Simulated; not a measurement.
**Mo started on a B site in zincblende BN, 216 atoms, charge −1**

How does the host give way around this defect, and what happens to the levels at the gap? The levels of theory are PBEsol and HSE06.

Program: an electronic-structure code, PAW, plane waves. These are calculated values, not measurements.

**1. The starting cell**

216 atoms (107 B, 108 N, 1 Mo); a = 10.817 Å, b = 10.817 Å, c = 10.817 Å, α = 90.00°, β = 90.00°, γ = 90.00°. All atoms were shaken off their sites by about 0.02 Å along each axis; atoms next to an added one may be pushed further to make room. Defect site 1: (0.500, 0.500, 0.333).

The runs, in order: (2) PBEsol relaxation at the single k point (¼, ¼, ¼), on 1 × NVIDIA GB200 with 8 threads of Arm Neoverse-V2; (3) HSE06 single point at the single k point (¼, ¼, ¼), on 1 × NVIDIA GB200 with 8 threads of Arm Neoverse-V2.

**2. Relaxing the atoms with PBEsol**

in.yaml

```yaml
crystal:
  lattice:
    - [10.817386, 0.000000, 0.000000]
    - [0.000000, 10.817386, 0.000000]
    - [0.000000, 0.000000, 10.817386]
  atoms:
    - { symbol: B, position: [0.999580, 0.998439, 0.998113] }
    - { symbol: B, position: [0.002509, 0.001889, 0.332804] }
    - { symbol: B, position: [0.999398, 0.999252, 0.668221] }
    - { symbol: B, position: [0.999198, 0.333240, 0.996384] }
    # ... 9 atom lines left out here ...
    - { symbol: B, position: [0.335468, 0.332767, 0.331297] }
    # ... 2 atom lines left out here ...
    - { symbol: B, position: [0.335270, 0.664236, 0.332939] }
    # ... 5 atom lines left out here ...
    - { symbol: B, position: [0.666470, 0.334694, 0.332896] }
    # ... 78 atom lines left out here ...
    - { symbol: B, position: [0.665125, 0.498547, 0.167968] }
    # ... 18 atom lines left out here ...
    - { symbol: N, position: [0.415004, 0.412409, 0.416137] }
    # ... 26 atom lines left out here ...
    - { symbol: N, position: [0.582561, 0.582292, 0.415510] }
    # ... 25 atom lines left out here ...
    - { symbol: N, position: [0.581687, 0.413342, 0.248646] }
    # ... 26 atom lines left out here ...
    - { symbol: N, position: [0.416149, 0.583073, 0.250554] }
    # ... 14 atom lines left out here ...
    - { symbol: Mo, position: [0.498155, 0.501243, 0.334895] }
  symmetry: { detect: false }
kpoints:
  mp_grid: { grid: [1, 1, 1], shift: [0.25, 0.25, 0.25] }
hamiltonian:
  xc: pbesol
total_charge: -1
scf:
  occupations: { method: fermi_dirac, width: 0.01 }
relax:
  f_tol: 0.03
  max_steps: 80
  escape_saddle: false
  adjacent_minimum: "off"
output:
  forces: true
  eigenvalues: true
  populations: true
  charged_corrections: { epsilon: 7.1 }
```

The run is started by

```sh
dft run in.yaml --threads 8 --pin off --max-ram 118750MiB --runs-dir r --events-out ev --progress --plain --backend cuda --devices 0, --max-vram 170GiB
```

The program printed:

```text
Pseudopotentials: kind: paw
Functional definition: PBEsol
  exchange = pbesol_x
  correlation = pbesol_c
Crystal: 216 atoms, lattice volume = 1265.806 Å³
Basis set: ecut = 420 eV, 24837 PW (Γ), exchange–correlation on 150×150×150 points (8 copies of the dense FFT grid, shifted against one another)
Bands: 654, of which v1, the nominal top of the filled ones, is band 438 counted from 1 (437 counted from 0)
Symmetry: 1 space group operations
k-points: 1
Non-local potential: B, projectors of the file, l = 0: 2, l = 1: 2, l = 2: 1
Non-local potential: N, projectors of the file, l = 0: 2, l = 1: 2, l = 2: 1
Non-local potential: Mo, projectors of the file, l = 0: 3, l = 1: 2, l = 2: 2, l = 3: 1
PAW form: soft (Blöchl's): semilocal exchange-correlation on the pseudo side does not see the compensation charge
PAW frozen core: B, regenerated for the run's functional, and the local potential with it (the file was generated under x = pbe(κ = 0.804, μ = 0.2195149727645171), c = pbe(β = 0.06672455060314922))
PAW frozen core: N, regenerated for the run's functional, and the local potential with it (the file was generated under x = pbe(κ = 0.804, μ = 0.2195149727645171), c = pbe(β = 0.06672455060314922))
PAW frozen core: Mo, regenerated for the run's functional, and the local potential with it (the file was generated under x = pbe(κ = 0.804, μ = 0.2195149727645171), c = pbe(β = 0.06672455060314922))
PAW one-centre angular grid: B, 110 points (default); XC on 64 Gauss nodes
PAW one-centre angular grid: N, 110 points (default); XC on 64 Gauss nodes
PAW one-centre angular grid: Mo, 590 points (default); XC on 64 Gauss nodes
Initial density: superposition of atomic densities (neutral atoms scaled as one to the charged cell's electrons: chi_scale 0, normalization atom), corrected by the library's trained network
Initial wavefunctions: pseudopotential atomic-orbital guess
Functional: x = pbesol(κ = 0.804, μ = 0.12345679012345678), c = pbesol(β = 0.046)
SCF iter   1: F=—  HF=-62358.422166 eV  |F-HF|=—  |Δ(HF+E_count)|=         —  Δρ=2.48e-2  dr2=1.89e1  ethr=1.77e-3  ⟨swp⟩=6.0  Hψ=2593  notcnv=0  defer=203
preconditioner: auto → Resta (q_TF=auto, 2.566 Å⁻¹)  ε∞=4.1  [insulator: Δε(μ)=2.049 eV  Ē_g=17.544 eV  σ=0.010 eV  W_gap=1.00  n_scr=364 (ndim 8)  ℏωp=30.7 eV  f_vac=0.000  D(μ)=0.00/eV (n_scr^D=0)  ε∞_Penn≈4.1]
SCF iter   2: F=—  HF=-62354.612869 eV  |F-HF|=—  |Δ(HF+E_count)|=    3.81e0  Δρ=1.21e-2  dr2=4.79e0  ethr=1.77e-3  ⟨swp⟩=3.0  Hψ=1199  notcnv=0  defer=210
SCF iter   3: F=—  HF=-62354.760066 eV  |F-HF|=—  |Δ(HF+E_count)|=   1.47e-1  Δρ=9.38e-3  dr2=3.05e0  ethr=5.47e-4  ⟨swp⟩=3.0  Hψ=1202  notcnv=0  defer=207
SCF iter   4: F=—  HF=-62354.329462 eV  |F-HF|=—  |Δ(HF+E_count)|=   4.31e-1  Δρ=2.80e-3  dr2=9.92e-2  ethr=3.48e-4  ⟨swp⟩=2.0  Hψ=755  notcnv=0  defer=210
SCF iter   5: F=—  HF=-62354.457839 eV  |F-HF|=—  |Δ(HF+E_count)|=   1.28e-1  Δρ=1.20e-2  dr2=7.41e0  ethr=1.13e-5  ⟨swp⟩=3.0  Hψ=896  notcnv=0  defer=210
SCF iter   6: F=—  HF=-62354.353172 eV  |F-HF|=—  |Δ(HF+E_count)|=   1.05e-1  Δρ=6.35e-3  dr2=1.97e0  ethr=1.13e-5  ⟨swp⟩=3.0  Hψ=766  notcnv=0  defer=207
SCF iter   7: F=—  HF=-62354.308071 eV  |F-HF|=—  |Δ(HF+E_count)|=   4.51e-2  Δρ=1.62e-3  dr2=1.28e-1  ethr=1.13e-5  ⟨swp⟩=5.0  Hψ=908  notcnv=0  defer=207
SCF iter   8: F=—  HF=-62354.304473 eV  |F-HF|=—  |Δ(HF+E_count)|=   3.60e-3  Δρ=1.04e-3  dr2=5.57e-2  ethr=1.13e-5  ⟨swp⟩=1.0  Hψ=753  notcnv=0  defer=207
SCF iter   9: F=—  HF=-62354.302467 eV  |F-HF|=—  |Δ(HF+E_count)|=   2.01e-3  Δρ=5.93e-4  dr2=1.81e-2  ethr=6.35e-6  ⟨swp⟩=2.0  Hψ=449  notcnv=0  defer=207
SCF iter  10: F=—  HF=-62354.300912 eV  |F-HF|=—  |Δ(HF+E_count)|=   1.56e-3  Δρ=3.44e-4  dr2=5.98e-3  ethr=2.07e-6  ⟨swp⟩=2.0  Hψ=449  notcnv=0  defer=207
SCF iter  11: F=—  HF=-62354.300689 eV  |F-HF|=—  |Δ(HF+E_count)|=   2.23e-4  Δρ=1.26e-4  dr2=8.22e-4  ethr=6.83e-7  ⟨swp⟩=2.0  Hψ=449  notcnv=0  defer=207
SCF iter  12: F=-62354.300643 eV  HF=-62354.300655 eV  |F-HF|=1.14e-5  |Δ(HF+E_count)|=   3.42e-5  Δρ=1.64e-5  dr2=1.20e-5  ethr=2.57e-9  ⟨swp⟩=19.0  Hψ=4201  notcnv=0
SCF 1 converged in 12 iterations: F = -62354.300643 eV  dr2 = 1.20e-5
relax step   1: F+E_penalty+E_count = -62354.30064316 eV  Δ(F+E_penalty+E_count) = +0.000e0 eV  max|allowed force component| = 1.540e1 eV/Å  Δτ_max = 0.0000 Å  (12 SCF iters, dr2 threshold 2.25e-5 eV, accepted)
Initial density: handed on by an earlier stage of this run
Initial wavefunctions: those handed on with the density
iter 1 solved again at ethr=1.67e-3 eV; its pass at ethr=3.10e-3 eV (dr2=1.46e1 eV) is discarded
SCF iter   1: F=—  HF=-62368.902398 eV  |F-HF|=—  |Δ(HF+E_count)|=         —  Δρ=2.03e-2  dr2=1.41e1  ethr=1.67e-3  ⟨swp⟩=1.0  Hψ=2720  notcnv=0  defer=200
preconditioner: auto → Resta (q_TF=auto, 2.566 Å⁻¹)  ε∞=4.1  [insulator: Δε(μ)=0.084 eV  Ē_g=17.600 eV  σ=0.010 eV  W_gap=0.97  n_scr=364 (ndim 8)  ℏωp=30.7 eV  f_vac=0.000  D(μ)=6.28/eV (n_scr^D=18)  ε∞_Penn≈4.1]
SCF iter   2: F=—  HF=-62368.483452 eV  |F-HF|=—  |Δ(HF+E_count)|=   4.19e-1  Δρ=1.08e-2  dr2=3.64e0  ethr=1.61e-3  ⟨swp⟩=1.0  Hψ=447  notcnv=0  defer=200
SCF iter   3: F=—  HF=-62368.279622 eV  |F-HF|=—  |Δ(HF+E_count)|=   2.04e-1  Δρ=4.77e-3  dr2=9.90e-1  ethr=4.16e-4  ⟨swp⟩=2.0  Hψ=893  notcnv=0  defer=201
SCF iter   4: F=—  HF=-62368.247303 eV  |F-HF|=—  |Δ(HF+E_count)|=   3.23e-2  Δρ=2.00e-3  dr2=1.56e-1  ethr=1.13e-4  ⟨swp⟩=2.0  Hψ=458  notcnv=0  defer=207
SCF iter   5: F=—  HF=-62368.242079 eV  |F-HF|=—  |Δ(HF+E_count)|=   5.22e-3  Δρ=1.13e-3  dr2=3.56e-2  ethr=1.78e-5  ⟨swp⟩=2.0  Hψ=1200  notcnv=0  defer=207
[... from here the SCF cycle lines were not kept, up to the last twenty ...]
relax step   2: F+E_penalty+E_count = -62368.23820036 eV  Δ(F+E_penalty+E_count) = -1.394e1 eV  max|allowed force component| = 5.650e0 eV/Å  Δτ_max = 0.1989 Å  (8 SCF iters, dr2 threshold 1.00e-4 eV, accepted)
preconditioner: auto → Resta (q_TF=auto, 2.566 Å⁻¹)  ε∞=4.1  [insulator: Δε(μ)=0.306 eV  Ē_g=17.600 eV  σ=0.010 eV  W_gap=1.00  n_scr=364 (ndim 8)  ℏωp=30.7 eV  f_vac=0.000  D(μ)=0.00/eV (n_scr^D=0)  ε∞_Penn≈4.1]
relax step   3: F+E_penalty+E_count = -62372.04232587 eV  Δ(F+E_penalty+E_count) = -3.804e0 eV  max|allowed force component| = 1.061e0 eV/Å  Δτ_max = 0.1784 Å  (6 SCF iters, dr2 threshold 1.00e-4 eV, accepted)
preconditioner: auto → Resta (q_TF=auto, 2.566 Å⁻¹)  ε∞=4.1  [insulator: Δε(μ)=0.465 eV  Ē_g=17.596 eV  σ=0.010 eV  W_gap=1.00  n_scr=364 (ndim 8)  ℏωp=30.7 eV  f_vac=0.000  D(μ)=0.00/eV (n_scr^D=0)  ε∞_Penn≈4.1]
relax step   4: F+E_penalty+E_count = -62372.28081523 eV  Δ(F+E_penalty+E_count) = -2.385e-1 eV  max|allowed force component| = 2.443e-1 eV/Å  Δτ_max = 0.0978 Å  (6 SCF iters, dr2 threshold 7.03e-5 eV, accepted)
preconditioner: auto → Resta (q_TF=auto, 2.566 Å⁻¹)  ε∞=4.1  [insulator: Δε(μ)=0.495 eV  Ē_g=17.592 eV  σ=0.010 eV  W_gap=1.00  n_scr=364 (ndim 8)  ℏωp=30.7 eV  f_vac=0.000  D(μ)=0.00/eV (n_scr^D=0)  ε∞_Penn≈4.1]
relax step   5: F+E_penalty+E_count = -62372.29778390 eV  Δ(F+E_penalty+E_count) = -1.697e-2 eV  max|allowed force component| = 1.019e-1 eV/Å  Δτ_max = 0.0107 Å  (6 SCF iters, dr2 threshold 3.73e-6 eV, accepted)
preconditioner: auto → Resta (q_TF=auto, 2.566 Å⁻¹)  ε∞=4.1  [insulator: Δε(μ)=0.507 eV  Ē_g=17.591 eV  σ=0.010 eV  W_gap=1.00  n_scr=364 (ndim 8)  ℏωp=30.7 eV  f_vac=0.000  D(μ)=0.00/eV (n_scr^D=0)  ε∞_Penn≈4.1]
SCF 6 converged in 6 iterations: F = -62372.299099 eV  dr2 = 5.26e-10
relax step   6: F+E_penalty+E_count = -62372.29909866 eV  Δ(F+E_penalty+E_count) = -1.315e-3 eV  max|allowed force component| = 8.546e-2 eV/Å  Δτ_max = 0.0043 Å  (6 SCF iters, accepted)
SCF iter   1: F=—  HF=-62372.323242 eV  |F-HF|=—  |Δ(HF+E_count)|=         —  Δρ=3.46e-3  dr2=8.45e-2  ethr=5.32e-5  ⟨swp⟩=4.0  Hψ=1225  notcnv=0  defer=207
preconditioner: auto → Resta (q_TF=auto, 2.566 Å⁻¹)  ε∞=4.1  [insulator: Δε(μ)=0.536 eV  Ē_g=17.592 eV  σ=0.010 eV  W_gap=1.00  n_scr=364 (ndim 8)  ℏωp=30.7 eV  f_vac=0.000  D(μ)=0.00/eV (n_scr^D=0)  ε∞_Penn≈4.1]
SCF iter   2: F=—  HF=-62372.304899 eV  |F-HF|=—  |Δ(HF+E_count)|=   1.83e-2  Δρ=1.45e-3  dr2=1.21e-2  ethr=9.65e-6  ⟨swp⟩=3.0  Hψ=1203  notcnv=0  defer=207
SCF iter   3: F=—  HF=-62372.302500 eV  |F-HF|=—  |Δ(HF+E_count)|=   2.40e-3  Δρ=3.54e-4  dr2=6.13e-4  ethr=1.38e-6  ⟨swp⟩=2.0  Hψ=894  notcnv=0  defer=207
SCF iter   4: F=—  HF=-62372.301644 eV  |F-HF|=—  |Δ(HF+E_count)|=   8.56e-4  Δρ=3.48e-5  dr2=1.10e-5  ethr=7.00e-8  ⟨swp⟩=3.0  Hψ=886  notcnv=0  defer=207
iter 5 did not close the SCF: its close was put off for the readings that it lacked (scf_convergence_deferred on its scf_iter line)
SCF iter   5: F=-62372.301644 eV  HF=-62372.301644 eV  |F-HF|=4.24e-7  |Δ(HF+E_count)|=   2.56e-7  Δρ=9.79e-6  dr2=1.00e-6  ethr=1.26e-9  ⟨swp⟩=2.0  Hψ=885  notcnv=0  defer=207
SCF iter   6: F=-62372.301644 eV  HF=-62372.301644 eV  |F-HF|=3.18e-8  |Δ(HF+E_count)|=   5.75e-8  Δρ=1.87e-6  dr2=4.62e-8  ethr=1.14e-10  ⟨swp⟩=12.0  Hψ=3377  notcnv=0
SCF 7 converged in 6 iterations: F = -62372.301644 eV  dr2 = 4.62e-8
relax step   7: F+E_penalty+E_count = -62372.30164426 eV  Δ(F+E_penalty+E_count) = -2.546e-3 eV  max|allowed force component| = 3.541e-2 eV/Å  Δτ_max = 0.0493 Å  (6 SCF iters, dr2 threshold 1.27e-6 eV, accepted)
SCF iter   1: F=—  HF=-62372.303671 eV  |F-HF|=—  |Δ(HF+E_count)|=         —  Δρ=4.67e-4  dr2=1.58e-3  ethr=2.94e-6  ⟨swp⟩=3.0  Hψ=1213  notcnv=0  defer=207
preconditioner: auto → Resta (q_TF=auto, 2.566 Å⁻¹)  ε∞=4.1  [insulator: Δε(μ)=0.540 eV  Ē_g=17.591 eV  σ=0.010 eV  W_gap=1.00  n_scr=364 (ndim 8)  ℏωp=30.7 eV  f_vac=0.000  D(μ)=0.00/eV (n_scr^D=0)  ε∞_Penn≈4.1]
SCF iter   2: F=—  HF=-62372.303317 eV  |F-HF|=—  |Δ(HF+E_count)|=   3.54e-4  Δρ=2.04e-4  dr2=2.64e-4  ethr=1.80e-7  ⟨swp⟩=2.0  Hψ=1191  notcnv=0  defer=207
SCF iter   3: F=—  HF=-62372.303283 eV  |F-HF|=—  |Δ(HF+E_count)|=   3.38e-5  Δρ=4.39e-5  dr2=1.23e-5  ethr=3.01e-8  ⟨swp⟩=2.0  Hψ=885  notcnv=0  defer=207
SCF iter   4: F=—  HF=-62372.302108 eV  |F-HF|=—  |Δ(HF+E_count)|=   1.17e-3  Δρ=5.25e-6  dr2=3.38e-7  ethr=1.41e-9  ⟨swp⟩=2.0  Hψ=885  notcnv=0  defer=207
iter 5 did not close the SCF: its close was put off for the readings that it lacked (scf_convergence_deferred on its scf_iter line)
SCF iter   5: F=-62372.302108 eV  HF=-62372.302108 eV  |F-HF|=1.66e-8  |Δ(HF+E_count)|=   4.11e-8  Δρ=1.21e-6  dr2=2.31e-8  ethr=3.86e-11  ⟨swp⟩=2.0  Hψ=885  notcnv=0  defer=207
SCF iter   6: F=-62372.302108 eV  HF=-62372.302108 eV  |F-HF|=6.84e-10  |Δ(HF+E_count)|=   2.75e-9  Δρ=2.89e-7  dr2=1.05e-9  ethr=2.63e-12  ⟨swp⟩=9.0  Hψ=2819  notcnv=0
SCF 8 converged in 6 iterations: F = -62372.302108 eV  dr2 = 1.05e-9
relax step   8: F+E_penalty+E_count = -62372.30210838 eV  Δ(F+E_penalty+E_count) = -4.641e-4 eV  max|allowed force component| = 1.044e-2 eV/Å  Δτ_max = 0.0062 Å  (6 SCF iters, accepted)
SCF converged after 6 iterations
Free energy (F): -62372.302108 eV
Harris-Foulkes:  -62372.302108 eV  (|F-HF|=6.84e-10)
Internal energy: -62372.302108 eV  (E = F + TS)
E sigma→0 (E₀):  -62372.302108 eV
Fermi energy:    15.753927 eV
--- Per-component energies (eV) ---
  E_band       = 2896.203062
  E_kinetic    = 20498.162314
  E_local      = -19938.368716  (includes V_loc(G=0)·N_el)
  E_nonlocal   = 6283.851989
  E_hartree    = 5689.634755
  E_xc         = -10195.644434
  E_vxc        = -12732.760598  (∫ρ·V_xc dr)
  E_paw        = -24524.242524  (= ΣΔE_a)
  E_vpaw       = -2593.962370  (= ΣTr[D̂ρ^β])
  E_aug_tail   = 0.010898  (compensation charges beyond the density's cutoff)
  E_ewald      = -40190.524434
  E_core_change = 4.818042  (= ΣΔE_core)
  E_smearing   = -0.000000  (= −TS)
  E_closure    = 0.000000  (closes the sum)
  E_deformation_potential = -21.189983  (in the stress; not in F)
  Σ components = -62372.302108   (vs F -62372.302108, Δ=0.00e0)
--- Forces (eV/Å), atoms counted from 1 ---
  atom   1  B      0.00048133    -0.00061529    -0.00025533
  atom   2  B      0.00036878    -0.00001001    -0.00015997
[... 11 atoms left out ...]
  atom  14  B     -0.00442882    -0.00075597     0.00211717
[... 2 atoms left out ...]
  atom  17  B      0.00181107    -0.00727984    -0.00233176
[... 5 atoms left out ...]
  atom  23  B      0.00540487     0.00095099     0.00325646
[... 78 atoms left out ...]
  atom 102  B      0.00449176     0.00238557     0.00207148
  atom 103  B      0.00487184     0.00081618     0.00628021
[... 17 atoms left out ...]
  atom 121  N      0.00102172     0.00972376     0.00191198
[... 26 atoms left out ...]
  atom 148  N     -0.00491188     0.00886439     0.00689351
[... 25 atoms left out ...]
  atom 174  N     -0.00022465    -0.00604822    -0.00943409
[... 2 atoms left out ...]
  atom 177  N     -0.00279872     0.00423061    -0.00467004
[... 23 atoms left out ...]
  atom 201  N      0.00340658     0.00149003     0.00888172
[... 14 atoms left out ...]
  atom 216  Mo    -0.01043512    -0.00891054    -0.00836169
  max |Σ_I F_I| component: 1.12e-5 eV/Å
--- Charged-cell corrections in eV (Makov–Payne, q = -1.000 e, ε = 7.100) ---
  F (periodic)     = -62372.302108  (uncorrected; the corrections below are reported, never added to it)
  E_corr1          = +0.265978  (monopole, q²α_M/2εL)
  F Makov-Payne    = -62372.036130  (F + E_corr1; no measured alignment; for a localised charge, not one spread in a band: unchecked)
--- Band table (eV) ---
  k-point 0: bands = [... 426 lower levels ..., "10.6109", "10.7957", "10.7960", "10.8705", "10.8941", "10.9541", "10.9903", "10.9908", "11.2742", "11.2746", "15.4782", "15.4826", "16.0203", "16.2284", "16.2292", "16.5728", "16.8040", "16.8041", "17.2986", "17.2988", "17.3375", "17.8898", "17.9003", "17.9005", ... 204 higher levels ...]
--- Relaxed structure (8 steps of the walk, 8 accepted, 0 SCFs on fresh bases) ---
  F+E_penalty+E_count = -62372.30210838 eV   max|allowed force component| = 1.044e-2 eV/Å
  atoms:
    - { symbol: B, position: [0.9999111283981129, 0.9999400994245361, 0.9997626157211923] }
    - { symbol: B, position: [0.0002242394552001575, 0.0002521650413544504, 0.3331402259722462] }
[... 11 atoms left out ...]
    - { symbol: B, position: [0.3288461299204336, 0.32883053509158505, 0.3351893017937879] }
[... 2 atoms left out ...]
    - { symbol: B, position: [0.32923745574193564, 0.6670674360508841, 0.3296689760987904] }
[... 5 atoms left out ...]
    - { symbol: B, position: [0.6670098168924503, 0.3293011629711611, 0.3296789283064007] }
[... 78 atoms left out ...]
    - { symbol: B, position: [0.6669963134385085, 0.4964442550080898, 0.16255065173004107] }
[... 18 atoms left out ...]
    - { symbol: N, position: [0.3994887016091239, 0.399448098595401, 0.42955233862960135] }
[... 26 atoms left out ...]
    - { symbol: N, position: [0.6073523469821058, 0.6073350192280025, 0.44057374918672965] }
[... 25 atoms left out ...]
    - { symbol: N, position: [0.5962340661289884, 0.3995549725551896, 0.23281560112101132] }
[... 26 atoms left out ...]
    - { symbol: N, position: [0.3994356798396098, 0.5963637553217135, 0.23265573706269924] }
[... 14 atoms left out ...]
    - { symbol: Mo, position: [0.5103228823660907, 0.5106127577525265, 0.3437462459047791] }
--- Löwdin populations: 216 sites ---
  site symbol       q [e]
     0      B      2.7083
     1      B      2.7143
[... 11 atoms left out ...]
    13      B      2.7235
[... 2 atoms left out ...]
    16      B      2.7283
[... 5 atoms left out ...]
    22      B      2.7281
[... 78 atoms left out ...]
   101      B      2.7281
[... 18 atoms left out ...]
   120      N      5.2927
[... 26 atoms left out ...]
   147      N      5.2637
[... 25 atoms left out ...]
   173      N      5.2927
[... 26 atoms left out ...]
   200      N      5.2926
[... 14 atoms left out ...]
   215     Mo     13.5514
  spilling = 0.003473 (of n_electrons = 876.000000)
```

Run time: 14 s. Hardware: 1 × NVIDIA GB200 with 8 threads of Arm Neoverse-V2, shared host; peak host memory 2.1 GiB.

Step by step:

```tsv
accepted step	energy change (eV)	largest force component (eV/Å)	SCF cycles
1	0.000	15.404	12
2	-13.938	5.650	8
3	-17.742	1.061	6
4	-17.980	0.244	6
5	-17.997	0.102	6
6	-17.998	0.086	6
7	-18.001	0.035	6
8	-18.001	0.010	6
```

Largest shifts, less the median shift:

```tsv
atom	shift (Å)	dx	dy	dz
N148	0.471	0.271	0.273	0.272
N201	0.300	-0.178	0.146	-0.193
N174	0.276	0.160	-0.147	-0.170
N121	0.260	-0.165	-0.138	0.146
Mo216	0.195	0.134	0.103	0.097
B26	0.129	0.112	0.059	0.022
B70	0.124	0.068	0.040	0.096
B103	0.110	0.064	0.030	0.085
```

Distances from the placed atom Mo216:

```tsv
atom	before (Å)	after (Å)	own shift (Å)
N148	1.537	1.815	0.468
N201	1.550	1.935	0.301
N121	1.583	1.935	0.262
N174	1.610	1.936	0.276
B70	2.546	2.501	0.121
B26	2.548	2.502	0.125
B103	2.560	2.503	0.108
B17	2.493	2.593	0.080
```

Top filled level 15.483 eV, lowest empty level 16.020 eV: 0.54 eV apart at the single k point (¼, ¼, ¼). A spacing of 4.20 eV lies under the top 2 filled levels, so these levels lie inside the host's gap or above it, and the spacing given isn't the host's gap.

(Continued in part 2 of 2.)
